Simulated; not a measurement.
**ZrSi2: a trial structure relaxed**

Where does ZrSi2 go from the start given, rutile type (P4_2/mnm, No. 136)?

Computed with an electronic-structure code (DFT PBE, scalar-relativistic, plane waves, PAW, unless a step's input says otherwise).

## (1) The structure to begin with

The structure is tetragonal, space group P4_2/mnm (No. 136). Conventional cell: a = 5.436 Å, b = 5.436 Å, c = 3.501 Å, α = 90.00°, β = 90.00°, γ = 90.00°. Zr (site symmetry mmm) has 6 Si at 2.30 to 2.35 Å as nearest neighbours. Si (site symmetry m2m) has 3 Zr at 2.30 to 2.35 Å as nearest neighbours.

As a file:

```cif
data_structure
_symmetry_space_group_name_H-M 'P 1'
_symmetry_Int_Tables_number 1
_cell_length_a 5.4362
_cell_length_b 5.4362
_cell_length_c 3.5015
_cell_angle_alpha 90.000
_cell_angle_beta 90.000
_cell_angle_gamma 90.000
_cell_volume 103.48
loop_
_atom_site_label
_atom_site_type_symbol
_atom_site_fract_x
_atom_site_fract_y
_atom_site_fract_z
_atom_site_occupancy
Zr1 Zr 0.00000 0.00000 0.00000 1
Zr2 Zr 0.50000 0.50000 0.50000 1
Si1 Si 0.30600 0.30600 0.00000 1
Si2 Si 0.19400 0.80600 0.50000 1
Si3 Si 0.69400 0.69400 0.00000 1
Si4 Si 0.80600 0.19400 0.50000 1
```

## (2) Quick check of gap, pressure and forces

Contents of input.yaml:

```yaml
crystal:
  lattice:
    - [5.4361909052, 0.0, 0.0]
    - [0.0, 5.4361909052, 0.0]
    - [0.0, 0.0, 3.5014560054]
  atoms:
    - { symbol: Zr, position: [0.0, 0.0, 0.0] }
    - { symbol: Zr, position: [0.5, 0.5, 0.5] }
    - { symbol: Si, position: [0.306, 0.306, 0.0] }
    - { symbol: Si, position: [0.194, 0.806, 0.5] }
    - { symbol: Si, position: [0.694, 0.694, 0.0] }
    - { symbol: Si, position: [0.806, 0.194, 0.5] }
basis:
  ecutwfc: 420
kpoints:
  mp_grid: { grid: [4, 4, 6] }
hamiltonian:
  xc: pbe
scf:
  occupations: { method: gaussian, width: 0.1 }
  lower_state_search: "off"
output:
  forces: true
  stress: true
  eigenvalues: true
```

On the command line:

```bash
dft run input.yaml --threads 1 --pin off --max-ram 2560MiB --backend cpu --events-out ev --progress --plain --runs-dir out
```

Log, cut to the lines that bear on the results:

```text
Warning: RAYON_NUM_THREADS=1 ignored (pool sized by the plan → 1); use --threads N
[...]
Pseudopotentials: kind: paw
Pseudopotential: Zr, paw, valence charge 12, recommended cutoff 420 eV (normal), Zr.paw
Pseudopotential: Si, paw, valence charge 4, recommended cutoff 420 eV (normal), Si.paw
Functional definition: PBE
[...]
Crystal: 6 atoms, lattice volume = 103.476 Å³
Basis set: ecut = 420 eV, 1991 PW (Γ), exchange–correlation on 80×80×48 points (8 copies of the dense FFT grid, shifted against one another)
Bands: 26, of which v1, the nominal top of the filled ones, is band 20 counted from 1 (19 counted from 0)
Symmetry: 16 space group operations
Space group: P42/mnm (ITA 136), of the structure as read, at distance tolerance 4.7e-5 Å
k-points: 24 of 96
[...]
SCF iter   1: F=—  HF=-10899.940606 eV  |F-HF|=—  |Δ(HF+E_count)|=         —  Δρ=7.58e-3  dr2=7.76e-2  ethr=1.77e-3  ⟨swp⟩=5.4  Hψ=2891  notcnv=0
[...]
SCF iter   7: F=-10899.929157 eV  HF=-10899.929157 eV  |F-HF|=1.80e-9  |Δ(HF+E_count)|=   1.04e-7  Δρ=1.82e-6  dr2=3.69e-9  ethr=2.50e-10  ⟨swp⟩=6.8  Hψ=2471  notcnv=0
[...]
SCF converged after 7 iterations
Free energy (F): -10899.929157 eV
[...]
E sigma→0 (E₀):  -10899.919377 eV
Entropy (-TS):   -0.019561 eV (-3.260 meV/atom)
Fermi energy:    11.296797 eV
[...]
--- Forces (eV/Å), atoms counted from 1 ---
  atom   1  Zr     0.00000000    -0.00000000     0.00000000
  atom   2  Zr     0.00000000    -0.00000000    -0.00000000
  atom   3  Si    -1.45507565    -1.45507565    -0.00000000
  atom   4  Si     1.45507565    -1.45507565    -0.00000000
  atom   5  Si     1.45507565     1.45507565     0.00000000
  atom   6  Si    -1.45507565     1.45507565     0.00000000
[...]
--- Stress (GPa, compression-positive) ---
       41.339648      -0.000000      -0.000000
       -0.000000      41.339648      -0.000000
       -0.000000      -0.000000      62.191921
  P = ⅓ Tr σ = 48.2904 GPa (482.904 kbar)
--- Band table (eV; the first three rows and the last of 24) ---
  k-point 0: bands = ["-36.1834", "-36.1729", "-14.7188", "-14.7188", "-14.6871", "-14.6651", "-14.6068", "-14.6068", "0.8199", "3.8089", "5.4605", "5.4605", "6.3012", "6.5661", "7.3306", "9.3301", "9.3301", "10.8283", "10.8283", "11.9877", "12.0572", "12.3709", "12.4860", "12.6613", [...]
[...]
```

Run time: 4.3 s. Hardware: 1 thread of Arm Neoverse V1, shared host; peak memory 0.36 GiB.

The probe gives pressure 48.3 GPa, largest force 2.06 eV/Å, gap on this mesh none (metal). Stress or forces are large, so a loose relaxation on a coarse mesh comes first.

## (3) Coarse relaxation

input.yaml, as its differences from that of step 2:

```diff
@@ -25 +25,6 @@
   eigenvalues: true
+relax:
+  adjacent_minimum: "off"
+  f_tol: 0.04
+  max_steps: 70
+  cell: { stress_tol: 0.4 }
```

On the command line:

```bash
dft run input.yaml --threads 1 --pin off --max-ram 2560MiB --backend cpu --events-out ev --progress --plain --runs-dir out
```

Log:

```text
Warning: RAYON_NUM_THREADS=1 ignored (pool sized by the plan → 1); use --threads N
Engine: dft, aarch64-unknown-linux-gnu
[... 4 set-up lines as earlier in the session ...]
  parameter kappa = 0.804
  parameter beta = 0.06672455060314922
  exchange = pbe_x(kappa = kappa, mu = beta*pi^2/3)
  correlation = pbe_c(beta = beta)
Crystal: 6 atoms, lattice volume = 103.476 Å³
Basis set: ecut = 420 eV, 1991 PW (Γ), exchange–correlation on 80×80×48 points (8 copies of the dense FFT grid, shifted against one another)
Bands: 26, of which v1, the nominal top of the filled ones, is band 20 counted from 1 (19 counted from 0)
[... 2 set-up lines as earlier in the session ...]
k-points: 24 of 96
Non-local potential: Zr, projectors of the file, l = 0: 3, l = 1: 2, l = 2: 2, l = 3: 2
Non-local potential: Si, projectors of the file, l = 0: 2, l = 1: 2, l = 2: 2
PAW form: soft (Blöchl's): semilocal exchange-correlation on the pseudo side does not see the compensation charge
PAW one-centre angular grid: Zr, 590 points (default); XC on 64 Gauss nodes
PAW one-centre angular grid: Si, 110 points (default); XC on 64 Gauss nodes
Initial density: superposition of atomic densities (neutral atoms: chi_scale 0, normalization atom), corrected by the library's trained network
Initial wavefunctions: pseudopotential atomic-orbital guess
Functional: x = pbe(κ = 0.804, μ = 0.2195149727645171), c = pbe(β = 0.06672455060314922)
SCF iter   1: F=—  HF=-10899.940606 eV  |F-HF|=—  |Δ(HF+E_count)|=         —  Δρ=7.58e-3  dr2=7.76e-2  ethr=1.77e-3  ⟨swp⟩=5.4  Hψ=2891  notcnv=0
preconditioner: auto → Kerker (q_TF=auto, 2.329 Å⁻¹)  [metal: Δε(μ)=0.076 eV  Ē_g=5.559 eV  σ=0.100 eV  W_gap=0.41  n_scr=22 (ndim 8)  ℏωp=17.9 eV  f_vac=0.000  D(μ)=4.34/eV (n_scr^D=38)]
SCF iter   2: F=—  HF=-10899.932595 eV  |F-HF|=—  |Δ(HF+E_count)|=   8.01e-3  Δρ=4.13e-3  dr2=2.14e-2  ethr=1.94e-4  ⟨swp⟩=1.0  Hψ=817  notcnv=0
SCF iter   3: F=—  HF=-10899.929223 eV  |F-HF|=—  |Δ(HF+E_count)|=   3.37e-3  Δρ=6.24e-4  dr2=5.90e-4  ethr=5.36e-5  ⟨swp⟩=2.3  Hψ=886  notcnv=0
SCF iter   4: F=—  HF=-10899.929116 eV  |F-HF|=—  |Δ(HF+E_count)|=   1.07e-4  Δρ=1.85e-4  dr2=4.89e-5  ethr=1.48e-6  ⟨swp⟩=2.2  Hψ=875  notcnv=0
SCF iter   5: F=—  HF=-10899.929157 eV  |F-HF|=—  |Δ(HF+E_count)|=   4.04e-5  Δρ=4.33e-5  dr2=2.72e-6  ethr=1.22e-7  ⟨swp⟩=2.2  Hψ=896  notcnv=0
SCF iter   6: F=—  HF=-10899.929157 eV  |F-HF|=—  |Δ(HF+E_count)|=   5.90e-7  Δρ=1.10e-5  dr2=1.65e-7  ethr=6.79e-9  ⟨swp⟩=2.3  Hψ=884  notcnv=0
SCF iter   7: F=-10899.929157 eV  HF=-10899.929157 eV  |F-HF|=1.82e-9  |Δ(HF+E_count)|=   1.04e-7  Δρ=1.82e-6  dr2=3.71e-9  ethr=2.50e-10  ⟨swp⟩=6.8  Hψ=2471  notcnv=0
SCF 1 converged in 7 iterations: F = -10899.929157 eV  dr2 = 3.71e-9
relax step   1: F+E_penalty+E_count = -10899.92915728 eV  Δ(F+E_penalty+E_count) = +0.000e0 eV  max|allowed force component| = 1.455e0 eV/Å  Δτ_max = 0.0000 Å  P = +48.290 GPa  Ω = 103.476 Å³  (7 SCF iters, dr2 threshold 1.00e-7 eV, accepted)
Crystal: 6 atoms, lattice volume = 116.470 Å³
Basis set: ecut = 420 eV, 2273 PW (Γ), exchange–correlation on 80×80×48 points (8 copies of the dense FFT grid, shifted against one another)
Initial density: handed on by an earlier stage of this run
Initial wavefunctions: those handed on with the density
iter 1 solved again at ethr=1.31e-3 eV; its pass at ethr=3.10e-3 eV (dr2=5.25e-1 eV) is discarded
SCF iter   1: F=—  HF=-10903.351207 eV  |F-HF|=—  |Δ(HF+E_count)|=         —  Δρ=1.31e-2  dr2=5.28e-1  ethr=1.31e-3  ⟨swp⟩=1.0  Hψ=3390  notcnv=0
preconditioner: auto → Kerker (q_TF=auto, 2.283 Å⁻¹)  [metal: Δε(μ)=0.012 eV  Ē_g=5.226 eV  σ=0.100 eV  W_gap=0.07  n_scr=22 (ndim 8)  ℏωp=16.9 eV  f_vac=0.000  D(μ)=7.08/eV (n_scr^D=66)]
SCF iter   2: F=—  HF=-10903.241215 eV  |F-HF|=—  |Δ(HF+E_count)|=   1.10e-1  Δρ=6.56e-3  dr2=1.28e-1  ethr=1.31e-3  ⟨swp⟩=2.5  Hψ=904  notcnv=0
SCF iter   3: F=—  HF=-10903.205918 eV  |F-HF|=—  |Δ(HF+E_count)|=   3.53e-2  Δρ=1.59e-3  dr2=6.48e-3  ethr=3.21e-4  ⟨swp⟩=2.1  Hψ=857  notcnv=0
SCF iter   4: F=—  HF=-10903.205547 eV  |F-HF|=—  |Δ(HF+E_count)|=   3.71e-4  Δρ=5.46e-4  dr2=5.41e-4  ethr=1.62e-5  ⟨swp⟩=2.4  Hψ=923  notcnv=0
SCF iter   5: F=—  HF=-10903.205879 eV  |F-HF|=—  |Δ(HF+E_count)|=   3.32e-4  Δρ=9.59e-5  dr2=1.07e-5  ethr=1.35e-6  ⟨swp⟩=2.0  Hψ=897  notcnv=0
SCF iter   6: F=—  HF=-10903.205887 eV  |F-HF|=—  |Δ(HF+E_count)|=   7.74e-6  Δρ=2.43e-5  dr2=7.35e-7  ethr=2.68e-8  ⟨swp⟩=2.0  Hψ=901  notcnv=0
SCF iter   7: F=-10903.205888 eV  HF=-10903.205888 eV  |F-HF|=1.40e-9  |Δ(HF+E_count)|=   4.86e-7  Δρ=4.99e-6  dr2=3.33e-8  ethr=1.50e-9  ⟨swp⟩=6.0  Hψ=2502  notcnv=0
SCF 2 converged in 7 iterations: F = -10903.205888 eV  dr2 = 3.33e-8
relax step   2: F+E_penalty+E_count = -10903.20588750 eV  Δ(F+E_penalty+E_count) = -3.277e0 eV  max|allowed force component| = 6.465e-1 eV/Å  Δτ_max = 0.0278 Å  P = +28.156 GPa  Ω = 116.470 Å³  energy of the carried Pulay correction = -2.925e-3 eV  (7 SCF iters, dr2 threshold 6.00e-7 eV, accepted)
Crystal: 6 atoms, lattice volume = 133.314 Å³
Basis set: ecut = 420 eV, 2609 PW (Γ), exchange–correlation on 80×80×48 points (8 copies of the dense FFT grid, shifted against one another)
iter 1 solved again at ethr=1.15e-3 eV; its pass at ethr=3.10e-3 eV (dr2=4.58e-1 eV) is discarded
SCF iter   1: F=—  HF=-10905.424909 eV  |F-HF|=—  |Δ(HF+E_count)|=         —  Δρ=1.09e-2  dr2=4.60e-1  ethr=1.15e-3  ⟨swp⟩=1.0  Hψ=3433  notcnv=0
preconditioner: auto → Kerker (q_TF=auto, 2.232 Å⁻¹)  [metal: Δε(μ)=0.063 eV  Ē_g=4.861 eV  σ=0.100 eV  W_gap=0.34  n_scr=30 (ndim 8)  ℏωp=15.8 eV  f_vac=0.000  D(μ)=6.62/eV (n_scr^D=62)]
SCF iter   2: F=—  HF=-10905.331159 eV  |F-HF|=—  |Δ(HF+E_count)|=   9.38e-2  Δρ=5.19e-3  dr2=1.04e-1  ethr=1.15e-3  ⟨swp⟩=2.3  Hψ=902  notcnv=0
SCF iter   3: F=—  HF=-10905.305491 eV  |F-HF|=—  |Δ(HF+E_count)|=   2.57e-2  Δρ=1.50e-3  dr2=7.05e-3  ethr=2.61e-4  ⟨swp⟩=2.1  Hψ=842  notcnv=0
SCF iter   4: F=—  HF=-10905.305298 eV  |F-HF|=—  |Δ(HF+E_count)|=   1.93e-4  Δρ=4.85e-4  dr2=5.48e-4  ethr=1.76e-5  ⟨swp⟩=2.7  Hψ=909  notcnv=0
SCF iter   5: F=—  HF=-10905.305739 eV  |F-HF|=—  |Δ(HF+E_count)|=   4.41e-4  Δρ=1.11e-4  dr2=2.52e-5  ethr=1.37e-6  ⟨swp⟩=2.0  Hψ=914  notcnv=0
SCF iter   6: F=—  HF=-10905.305749 eV  |F-HF|=—  |Δ(HF+E_count)|=   1.05e-5  Δρ=2.84e-5  dr2=1.55e-6  ethr=6.30e-8  ⟨swp⟩=2.0  Hψ=911  notcnv=0
SCF iter   7: F=-10905.305750 eV  HF=-10905.305750 eV  |F-HF|=1.01e-8  |Δ(HF+E_count)|=   7.49e-7  Δρ=5.45e-6  dr2=4.53e-8  ethr=1.50e-9  ⟨swp⟩=6.2  Hψ=2545  notcnv=0
SCF 3 converged in 7 iterations: F = -10905.305750 eV  dr2 = 4.53e-8
relax step   3: F+E_penalty+E_count = -10905.30575014 eV  Δ(F+E_penalty+E_count) = -2.100e0 eV  max|allowed force component| = 1.659e-1 eV/Å  Δτ_max = 0.0256 Å  P = +12.237 GPa  Ω = 133.314 Å³  energy of the carried Pulay correction = -6.244e-3 eV  (7 SCF iters, dr2 threshold 6.00e-7 eV, accepted)
[... from here on, the SCF cycles and remarks between the steps are left out ...]
relax step   4: F+E_penalty+E_count = -10906.03976438 eV  Δ(F+E_penalty+E_count) = -7.340e-1 eV  max|allowed force component| = 2.993e-2 eV/Å  Δτ_max = 0.0278 Å  P = +3.757 GPa  Ω = 147.813 Å³  energy of the carried Pulay correction = -8.750e-3 eV  (7 SCF iters, dr2 threshold 6.00e-7 eV, accepted)
relax step   5: F+E_penalty+E_count = -10906.25319314 eV  Δ(F+E_penalty+E_count) = -2.134e-1 eV  max|allowed force component| = 8.076e-2 eV/Å  Δτ_max = 0.0563 Å  P = -0.040 GPa  Ω = 156.265 Å³  energy of the carried Pulay correction = -1.009e-2 eV  (7 SCF iters, dr2 threshold 6.00e-7 eV, accepted)
relax step   6: F+E_penalty+E_count = -10906.36971289 eV  Δ(F+E_penalty+E_count) = -1.165e-1 eV  max|allowed force component| = 2.263e-2 eV/Å  Δτ_max = 0.0498 Å  P = -1.500 GPa  Ω = 158.395 Å³  energy of the carried Pulay correction = -1.041e-2 eV  (6 SCF iters, dr2 threshold 6.00e-7 eV, accepted)
relax step   7: F+E_penalty+E_count = -10906.74707015 eV  Δ(F+E_penalty+E_count) = -3.774e-1 eV  max|allowed force component| = 2.084e-3 eV/Å  Δτ_max = 0.0428 Å  P = -2.425 GPa  Ω = 156.956 Å³  energy of the carried Pulay correction = -1.019e-2 eV  (6 SCF iters, dr2 threshold 6.00e-7 eV, accepted)
relax step   8: F+E_penalty+E_count = -10907.17977342 eV  Δ(F+E_penalty+E_count) = -4.327e-1 eV  max|allowed force component| = 9.320e-2 eV/Å  Δτ_max = 0.0345 Å  P = -2.370 GPa  Ω = 153.521 Å³  energy of the carried Pulay correction = -9.661e-3 eV  (6 SCF iters, dr2 threshold 6.00e-7 eV, accepted)
relax step   9: F+E_penalty+E_count = -10907.61645026 eV  Δ(F+E_penalty+E_count) = -4.367e-1 eV  max|allowed force component| = 1.667e-1 eV/Å  Δτ_max = 0.0289 Å  P = -2.146 GPa  Ω = 149.867 Å³  energy of the carried Pulay correction = -9.082e-3 eV  (6 SCF iters, dr2 threshold 6.00e-7 eV, accepted)
relax step  10: F+E_penalty+E_count = -10907.93489322 eV  Δ(F+E_penalty+E_count) = -3.184e-1 eV  max|allowed force component| = 2.971e-2 eV/Å  Δτ_max = 0.0055 Å  P = -0.420 GPa  Ω = 143.817 Å³  energy of the carried Pulay correction = -8.088e-3 eV  (7 SCF iters, dr2 threshold 6.00e-7 eV, accepted)
relax step  11: F+E_penalty+E_count = -10907.99584025 eV  Δ(F+E_penalty+E_count) = -6.095e-2 eV  max|allowed force component| = 4.008e-2 eV/Å  Δτ_max = 0.0106 Å  P = -0.456 GPa  Ω = 142.425 Å³  energy of the carried Pulay correction = -7.852e-3 eV  (7 SCF iters, dr2 threshold 6.00e-7 eV, accepted)
relax step  12: F+E_penalty+E_count = -10907.99998187 eV  Δ(F+E_penalty+E_count) = -4.142e-3 eV  max|allowed force component| = 5.137e-3 eV/Å  Δτ_max = 0.0041 Å  P = +0.060 GPa  Ω = 141.698 Å³  energy of the carried Pulay correction = -7.728e-3 eV  (5 SCF iters, dr2 threshold 6.00e-7 eV, accepted)
relax step  13: F+E_penalty+E_count = -10908.21501189 eV  Δ(F+E_penalty+E_count) = -2.150e-1 eV  max|allowed force component| = 2.013e-3 eV/Å  Δτ_max = 0.0000 Å  P = +1.396 GPa  Ω = 141.698 Å³  stress off target by 2.03e0 GPa  SCF on the basis re-selected at this cell (its energy is not comparable with the rows above)  (7 SCF iters)
relax step  14: F+E_penalty+E_count = -10908.23346953 eV  Δ(F+E_penalty+E_count) = -1.846e-2 eV  max|allowed force component| = 1.364e-2 eV/Å  Δτ_max = 0.0015 Å  P = +0.147 GPa  Ω = 144.080 Å³  energy of the carried Pulay correction = -2.818e-4 eV  (6 SCF iters, dr2 threshold 6.00e-7 eV, accepted)
iter 1 solved again at ethr=3.28e-8 eV; its pass at ethr=3.10e-3 eV (dr2=1.31e-5 eV) is discarded
SCF iter   1: F=—  HF=-10908.233678 eV  |F-HF|=—  |Δ(HF+E_count)|=         —  Δρ=2.54e-5  dr2=2.69e-7  ethr=3.28e-8  ⟨swp⟩=4.0  Hψ=4921  notcnv=0
preconditioner: auto → LDOS  [metal: Δε(μ)=0.023 eV  Ē_g=5.022 eV  σ=0.100 eV  W_gap=0.13  n_scr=20 (ndim 8)  ℏωp=15.2 eV  f_vac=0.015  D(μ)=7.76/eV (n_scr^D=78)  β→1.0]
SCF iter   2: F=—  HF=-10908.233759 eV  |F-HF|=—  |Δ(HF+E_count)|=   8.07e-5  Δρ=1.32e-5  dr2=1.85e-7  ethr=6.74e-10  ⟨swp⟩=2.7  Hψ=1126  notcnv=0
SCF iter   3: F=—  HF=-10908.233759 eV  |F-HF|=—  |Δ(HF+E_count)|=   1.21e-8  Δρ=1.00e-5  dr2=6.93e-8  ethr=4.62e-10  ⟨swp⟩=2.8  Hψ=921  notcnv=0
SCF iter   4: F=—  HF=-10908.233759 eV  |F-HF|=—  |Δ(HF+E_count)|=   1.16e-9  Δρ=5.11e-6  dr2=1.31e-8  ethr=1.73e-10  ⟨swp⟩=2.4  Hψ=958  notcnv=0
SCF iter   5: F=-10908.233759 eV  HF=-10908.233759 eV  |F-HF|=3.65e-9  |Δ(HF+E_count)|=   7.86e-8  Δρ=1.57e-6  dr2=1.06e-9  ethr=9.60e-12  ⟨swp⟩=3.2  Hψ=2500  notcnv=0
SCF 15 converged in 5 iterations: F = -10908.233759 eV  dr2 = 1.06e-9
relax step  15: F+E_penalty+E_count = -10908.23375881 eV  Δ(F+E_penalty+E_count) = -2.893e-4 eV  max|allowed force component| = 1.367e-2 eV/Å  Δτ_max = 0.0000 Å  P = +0.148 GPa  Ω = 144.080 Å³  stress off target by 2.65e-1 GPa  SCF on the basis re-selected at this cell (its energy is not comparable with the rows above)  (5 SCF iters)
basis re-selected at this cell: Δ(F+E_penalty+E_count) = -2.893e-4 eV, ΔP = +0.000 GPa vs the last step (what re-selecting the basis moved, of the pressure what is left beyond the Pulay correction that the steps carried, after the strain that the cell walked since its last selection, with what the two solves' SCF thresholds leave and, on support functions, any second-order correction that the steps lacked; it is no measure of the basis error at this ecutwfc). This SCF's stress stands 2.65e-1 GPa from its target on what of the cell is left free (relax.cell.stress_tol is 4.00e-1 GPa) and its largest allowed force component is 1.37e-2 eV/Å (relax.f_tol is 4.00e-2 eV/Å): within both
SCF converged after 5 iterations
Free energy (F): -10908.233759 eV
Harris-Foulkes:  -10908.233759 eV  (|F-HF|=3.65e-9)
Internal energy: -10908.194939 eV  (E = F + TS)
E sigma→0 (E₀):  -10908.214349 eV
Entropy (-TS):   -0.038819 eV (-6.470 meV/atom)
Fermi energy:    7.146830 eV
--- Per-component energies (eV) ---
  E_band       = -302.258884
  E_kinetic    = 821.487852
  E_local      = -2405.539334  (includes V_loc(G=0)·N_el)
  E_nonlocal   = 264.754604
  E_hartree    = 875.444023
  E_xc         = -541.314710
  E_vxc        = -564.871009  (∫ρ·V_xc dr)
  E_paw        = -7957.189601  (= ΣΔE_a)
  E_vpaw       = -168.978665  (= ΣTr[D̂ρ^β])
  E_aug_tail   = 0.000079  (compensation charges beyond the density's cutoff)
  E_ewald      = -1965.837852
  E_smearing   = -0.038819  (= −TS)
  E_closure    = -0.000000  (closes the sum)
  Σ components = -10908.233759   (vs F -10908.233759, Δ=0.00e0)
--- Forces (eV/Å), atoms counted from 1 ---
  atom   1  Zr    -0.00000000     0.00000000    -0.00000000
  atom   2  Zr     0.00000000     0.00000000     0.00000000
  atom   3  Si     0.01366891     0.01366891    -0.00000000
  atom   4  Si    -0.01366891     0.01366891     0.00000000
  atom   5  Si    -0.01366891    -0.01366891     0.00000000
  atom   6  Si     0.01366891    -0.01366891     0.00000000
  max |Σ_I F_I| component: 6.94e-18 eV/Å
--- Stress (GPa, compression-positive) ---
        0.264942      -0.000000      -0.000000
       -0.000000       0.264942      -0.000000
       -0.000000      -0.000000      -0.086196
  P = ⅓ Tr σ = 0.1479 GPa (1.479 kbar)
--- Band table (eV; the first three rows and the last of 24) ---
  k-point 0: bands = ["-40.9931", "-40.9927", "-19.1639", "-19.1639", "-19.1191", "-19.1191", "-18.3231", "-18.3230", "-2.2071", "-0.6016", "-0.6016", "-0.4978", "2.8229", "3.5295", "4.8624", "5.1815", "5.1815", "6.1813", "6.2912", "7.3342", "8.6118", "8.6118", "9.8829", "10.7539", "10.7539", "10.8118"]
  k-point 1: bands = ["-40.9451", "-40.9448", "-19.1093", "-19.1093", "-19.0719", "-19.0719", "-18.7250", "-18.7249", "-1.6808", "-0.2078", "-0.2078", "-0.0109", "3.4738", "3.9992", "5.2483", "5.2483", "5.3843", "7.0100", "7.1812", "7.7033", "8.2076", "8.2076", "9.6436", "9.6436", "10.0636", "10.0636"]
  k-point 2: bands = ["-40.8474", "-40.8472", "-19.4706", "-19.4703", "-18.9978", "-18.9978", "-18.9760", "-18.9760", "-0.1839", "0.8661", "0.8661", "1.3697", "4.8157", "4.8157", "4.9023", "5.3770", "5.6856", "5.9893", "7.1745", "7.1745", "7.4488", "7.4488", "7.6559", "8.5504", "9.8458", "9.8458"]
  k-point 23: bands = ["-40.7975", "-40.7975", "-19.8192", "-19.8192", "-18.9406", "-18.9406", "-18.9275", "-18.9275", "1.7380", "1.7380", "2.2646", "2.2646", "3.7398", "3.7398", "3.8450", "3.8450", "6.2303", "6.2303", "6.9554", "6.9554", "7.3711", "7.3711", "8.1523", "8.1523", "9.6633", "9.6633"]
--- Relaxed structure (13 steps of the walk, 13 accepted, 2 SCFs on fresh bases) ---
  F+E_penalty+E_count = -10908.23375881 eV   max|allowed force component| = 1.367e-2 eV/Å   (the final SCF, on the basis selected at the relaxed cell)
  cell:  # Å, volume = 144.0802 Å³
    - [7.141565566915853, 9.812398348021071e-33, 9.083157560482053e-34]
    - [9.812398348021071e-33, 7.141565566915851, 2.2719047311469242e-33]
    - [-1.9460204174818258e-34, 1.463336112232873e-33, 2.824993033724204]
  atoms:
    - { symbol: Zr, position: [1.3296101276210757e-20, -2.659220255242601e-19, -7.833731465433448e-34] }
    - { symbol: Zr, position: [0.5000000000000001, 0.5, 0.5] }
    - { symbol: Si, position: [0.2660680207319866, 0.2660680207319866, 2.058301974741189e-34] }
    - { symbol: Si, position: [0.23393197926801343, 0.7660680207319871, 0.5] }
    - { symbol: Si, position: [0.7339319792680133, 0.7339319792680133, -5.917159907360639e-34] }
    - { symbol: Si, position: [0.766068020731987, 0.23393197926801343, 0.5] }
```

Wall time 79 s (1 thread of Arm Neoverse V1, shared host); peak memory 0.41 GiB.

The steps of the relaxation:

| step | energy from step 1 (eV/cell) | largest force component (eV/Å) | pressure (GPa) | volume (Å³) |
| --- | --- | --- | --- | --- |
| 1 | 0.0000 | 1.4551 | 48.29 | 103.48 |
| 2 | -3.2767 | 0.6465 | 28.16 | 116.47 |
| 3 | -5.3766 | 0.1659 | 12.24 | 133.31 |
| 4 | -6.1106 | 0.0299 | 3.76 | 147.81 |
| 5 | -6.3240 | 0.0808 | -0.04 | 156.27 |
| 6 | -6.4406 | 0.0226 | -1.50 | 158.39 |
| 7 | -6.8179 | 0.0021 | -2.43 | 156.96 |
| 8 | -7.2506 | 0.0932 | -2.37 | 153.52 |
| 9 | -7.6873 | 0.1667 | -2.15 | 149.87 |
| 10 | -8.0057 | 0.0297 | -0.42 | 143.82 |
| 11 | -8.0667 | 0.0401 | -0.46 | 142.43 |
| 12 | -8.0708 | 0.0051 | 0.06 | 141.70 |
| 13 | -8.2859 | 0.0020 | 1.40 | 141.70 |
| 14 | -8.3043 | 0.0136 | 0.15 | 144.08 |
| 15 | -8.3046 | 0.0137 | 0.15 | 144.08 |

Step 1 is the start. Steps 13, 15 each repeat the geometry before them on a plane-wave basis chosen anew, so the energy can jump there without any move.

|  | before | after | change |
| --- | --- | --- | --- |
| a (Å) | 5.436 | 7.142 | +31.4 % |
| b (Å) | 5.436 | 7.142 | +31.4 % |
| c (Å) | 3.501 | 2.825 | -19.3 % |
| volume (Å³/atom) | 17.25 | 24.01 | +39.2 % |
| shortest distance (Å) | 2.300 | 2.687 | +16.8 % |
| space group (0.01 Å) | P4_2/mnm | P4_2/mnm | same |

Forces and stress were held to the start's 16 operations: a distortion of lower symmetry was not tested.

(Part 1 of 2 ends here.)
